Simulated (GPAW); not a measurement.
Runs of GPAW 26.7.0 on NiMoIrPdW. Symmetry: P3m1, No. 156, trigonal system. The conventional cell has a = 2.761 Å, b = 2.761 Å, c = 11.341 Å, α = 90.00°, β = 90.00°, γ = 120.00°. Ni (site symmetry 3m) is surrounded by 3 W at 2.59 Å and 3 Pd at 2.68 Å and 6 Ni at 2.76 Å. Mo (site symmetry 3m) has 3 Ir at 2.66 Å and 1 W at 2.66 Å and 6 Mo at 2.76 Å as nearest neighbours. Pd (site symmetry 3m) is surrounded by 3 Ni at 2.68 Å and 6 Pd at 2.76 Å and 3 Ir at 2.84 Å. Around Ir (site symmetry 3m) lie 3 Mo at 2.66 Å and 6 Ir at 2.76 Å and 3 Pd at 2.84 Å. W (site symmetry 3m) has 3 Ni at 2.59 Å and 1 Mo at 2.66 Å and 6 W at 2.76 Å as nearest neighbours. The cell was built by a generator and needn't be a form met in nature.

```tsv
task	level	potentials or basis	cell	k mesh	ranks	band path	band points	eigensolver	optimizer	mesh quality	gap on the mesh (eV)	pressure (GPa)	moment (μB)	relaxed volume (Å³/atom)	largest force (eV/Å)
band structure	AM05	PAW data sets generated in the run's folder for this functional, pw	as given	8 × 8 × 2	8	GMKGALHA,LM,KH	80	-	-	not flagged	-	-10.1	0.00	-	0.16
band structure	TPSS	GPAW PAW data sets (gpaw-data 1.2.1), pw	as given	8 × 8 × 2	8	GMKGALHA,LM,KH	80	davidson	-	not flagged	-	-5.5	0.00	-	0.38
electrostatic potential	PBE	GPAW PAW data sets (gpaw-data 1.2.1), pw	as given	8 × 8 × 2	8	-	-	-	-	not flagged	none	-0.1	0.00	-	0.29
single point	vdW-DF	GPAW PAW data sets (gpaw-data 1.2.1), pw	as given	6 × 6 × 2	-	-	-	-	-	coarse	none	-	0.54	-	0.43
single point	vdW-DF2	GPAW PAW data sets (gpaw-data 1.2.1), pw	as given	6 × 6 × 2	-	-	-	-	-	coarse	none	-	(d)	-	0.62
relaxation of cell and atoms	LDA	the program's PAW data sets (release 1.2.1) made for this functional, pw	relaxed	8 × 8 × 2	8	-	-	-	BFGS	not flagged	none	-0.1	0.00	14.06	0.02
band structure	PW91	PAW data sets generated in the run's folder for this functional, pw	as given	8 × 8 × 2	8	GMKGALHA,LM,KH	80	-	-	not flagged	-	0.0	0.00	-	0.27
band structure	PBEsol	PAW data sets generated in the run's folder for this functional, pw	as given	8 × 8 × 2	8	GMKGALHA,LM,KH	80	-	-	not flagged	-	-8.8	0.00	-	0.18
band structure	BLYP	PAW data sets generated in the run's folder for this functional, pw	as given	8 × 8 × 2	8	GMKGALHA,LM,KH	80	davidson	-	not flagged	-	10.0	0.00	-	(c)
band structure	revPBE	the program's PAW data sets (release 1.2.1) made for this functional, pw	as given	8 × 8 × 2	8	GMKGALHA,LM,KH	80	-	-	not flagged	-	3.0	0.00	-	0.31
relaxation of cell and atoms	PBE+D3(BJ)	GPAW PAW data sets (gpaw-data 1.2.1), pw	relaxed	6 × 6 × 2	-	-	-	-	BFGS	coarse	none	0.0	(b)	(a)	0.02
band structure	SCAN	GPAW PAW data sets (gpaw-data 1.2.1), pw	as given	8 × 8 × 2	8	GMKGALHA,LM,KH	80	-	-	not flagged	-	-8.9	0.22	-	0.19
```

Alike in all rows: spin collinear, ferromagnetic start; cutoff (eV) 600; smearing fermi-dirac 0.05 eV.

Estimate the missing entries.

(a) 14.54; (b) 0.59; (c) 0.45; (d) 0.46.

Caveats: some runs use coarse meshes; the stock nickel data set gives pressures a few GPa off other programs; the PAW data sets were made with another functional, which shifts forces and pressure a little (some runs); each step starts from the last one's moments, so a moment once lost doesn't come back (some runs); the real-space grid changes only in steps as the cell moves (some runs); pairwise dispersion overbinds metals, which lowers pressure and volume (some runs).

A k mesh can miss the band edges, and the runs leave out spin-orbit coupling on Ir, Mo, Pd, W.

A gap of «none» marks a metal or a gap under the smearing width.

Not every run made on this cell is shown here.

Timing: 12 timed runs behind this (inputs of 5 atoms) took 63 s to 18 min of wall time each (median 2.1 min), on 1 to 8 threads or MPI ranks of various AMD EPYC, Arm Neoverse and Intel Xeon processors. For example: revPBE band structure, 63 s on 8 MPI ranks; BLYP band structure, 65 s on 8 MPI ranks; PW91 band structure, 1.9 min on 8 MPI ranks; TPSS band structure, 3.1 min on 8 MPI ranks; vdW-DF single point, 4 min on one thread; PBE+D3(BJ) cell relaxation, 18 min on one thread. Each time covers all that its run computed. The hosts were shared, so the times are rough.
